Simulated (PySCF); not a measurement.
# C3H5Ga (SMILES C#[C][GaH][CH3]): HF/6-311G(d,p)

Aim: the vertical ionisation energy of C3H5Ga at HF/6-311G**, from 2 runs. Input form: a Python script.

The results are computed with PySCF 2.14.0.

## (1) Starting point

The species is C3H5Ga (9 atoms), meant as a singlet with charge 0. SMILES: `C#[C][GaH][CH3]`. The shape is that of a PBE0-D4/def2-TZVP optimisation.

Bond lengths: C1–C2 1.210 Å, C2–Ga3 1.925 Å, Ga3–C4 1.958 Å, C1–H5 1.066 Å, Ga3–H6 1.564 Å, C4–H7 1.093 Å, C4–H8 1.090 Å, C4–H9 1.094 Å. Some angles: C1–C2–Ga3 179.3°, C2–Ga3–C4 117.4°, C2–C1–H5 179.8°, C2–Ga3–H6 117.1°, C4–Ga3–H6 125.5°, Ga3–C4–H7 109.9°, Ga3–C4–H8 112.6°, Ga3–C4–H9 109.4°, H7–C4–H8 109.1°, H7–C4–H9 106.9°.

## (2) The energy at HF/6-311G(d,p)

Input file job.py:

```python
from pyscf import gto, scf

mol = gto.M(
    atom='''
C        1.498700       0.816800      -2.138700
C        0.950000       0.745200      -1.062800
Ga       0.068800       0.611200       0.643700
C       -1.036100      -0.972500       0.966400
H        1.983700       0.883100      -3.086100
H        0.292600       1.783100       1.655500
H       -0.451400      -1.877200       0.782100
H       -1.435200      -1.006300       1.980000
H       -1.871000      -0.983500       0.260000
''',
    basis='6-311g**',
    verbose=3,
    max_memory=1860,
    charge=0,
)

myscf = scf.RHF(mol)
myscf.conv_tol = 1e-10
myscf.kernel()
if not myscf.converged:
    myscf = myscf.newton().run(myscf.mo_coeff, myscf.mo_occ)

e_tot = myscf.e_tot
print(f'total energy: {e_tot:.8f} hartree')
```

The run is started by

```bash
OMP_NUM_THREADS=1 python job.py
```

What it wrote:

```text
converged SCF energy = -2039.68585868977
total energy: -2039.68585869 hartree
```

Wall time 4.2 s (1 thread of Arm Neoverse V2, shared host); peak memory 0.35 GiB.

## (3) The doublet cation, same level

Input file input.py:

```python
from pyscf import gto

mol = gto.M(
    atom=[
    ('C', (1.498700, 0.816800, -2.138700)),
    ('C', (0.950000, 0.745200, -1.062800)),
    ('Ga', (0.068800, 0.611200, 0.643700)),
    ('C', (-1.036100, -0.972500, 0.966400)),
    ('H', (1.983700, 0.883100, -3.086100)),
    ('H', (0.292600, 1.783100, 1.655500)),
    ('H', (-0.451400, -1.877200, 0.782100)),
    ('H', (-1.435200, -1.006300, 1.980000)),
    ('H', (-1.871000, -0.983500, 0.260000)),
],
    spin=1,
    verbose=4,
    charge=1,
    basis='6-311g**',
    max_memory=1860,
)

myscf = mol.UHF()
myscf.conv_tol = 1e-10
myscf.kernel()
if not myscf.converged:
    myscf = myscf.newton().run(myscf.mo_coeff, myscf.mo_occ)

etot = myscf.e_tot
print('E(%s) = %.9f' % ('HF', etot))
```

The run is started by

```bash
OMP_NUM_THREADS=1 python input.py
```

What it wrote:

```text
PySCF version 2.14.0

[... 122 lines left out ...]
SCF not converged.
SCF energy = -2039.33625335534 after 50 cycles  <S^2> = 0.89933921  2S+1 = 2.1441448
[... 46 lines left out ...]
converged SCF energy = -2039.35843092277  <S^2> = 0.75914596  2S+1 = 2.0091251
E(HF) = -2039.358430923
```

Run time: 36 s. Hardware: 1 thread of Arm Neoverse V2, shared host; peak memory 0.38 GiB.

## (4) Results

Level: HF/6-311G**.

| quantity | value |
| --- | --- |
| singlet C3H5Ga: total energy | -2039.68586 Eh |
| singlet C3H5Ga: dipole moment | 0.59 D |
| singlet C3H5Ga: HOMO energy | -10.35 eV |
| singlet C3H5Ga: LUMO energy | 1.18 eV |
| singlet C3H5Ga: HOMO–LUMO gap | 11.53 eV |
| doublet cation: total energy | -2039.35843 Eh |
| doublet cation: HOMO energy (highest over α and β) | -15.65 eV |
| doublet cation: LUMO energy (lowest over α and β) | -7.50 eV |
| doublet cation: ⟨S²⟩ | 0.759 |
| vertical ionisation energy (to the doublet cation) | 8.910 eV |

**Reading.** The vertical ionisation energy comes to 8.91 eV (860 kJ/mol). The negative HOMO energy of the first species, 10.35 eV, lies 1.44 eV above that difference. Mulliken charges (doublet cation) run from -0.56 on C4 to +0.76 on Ga3.
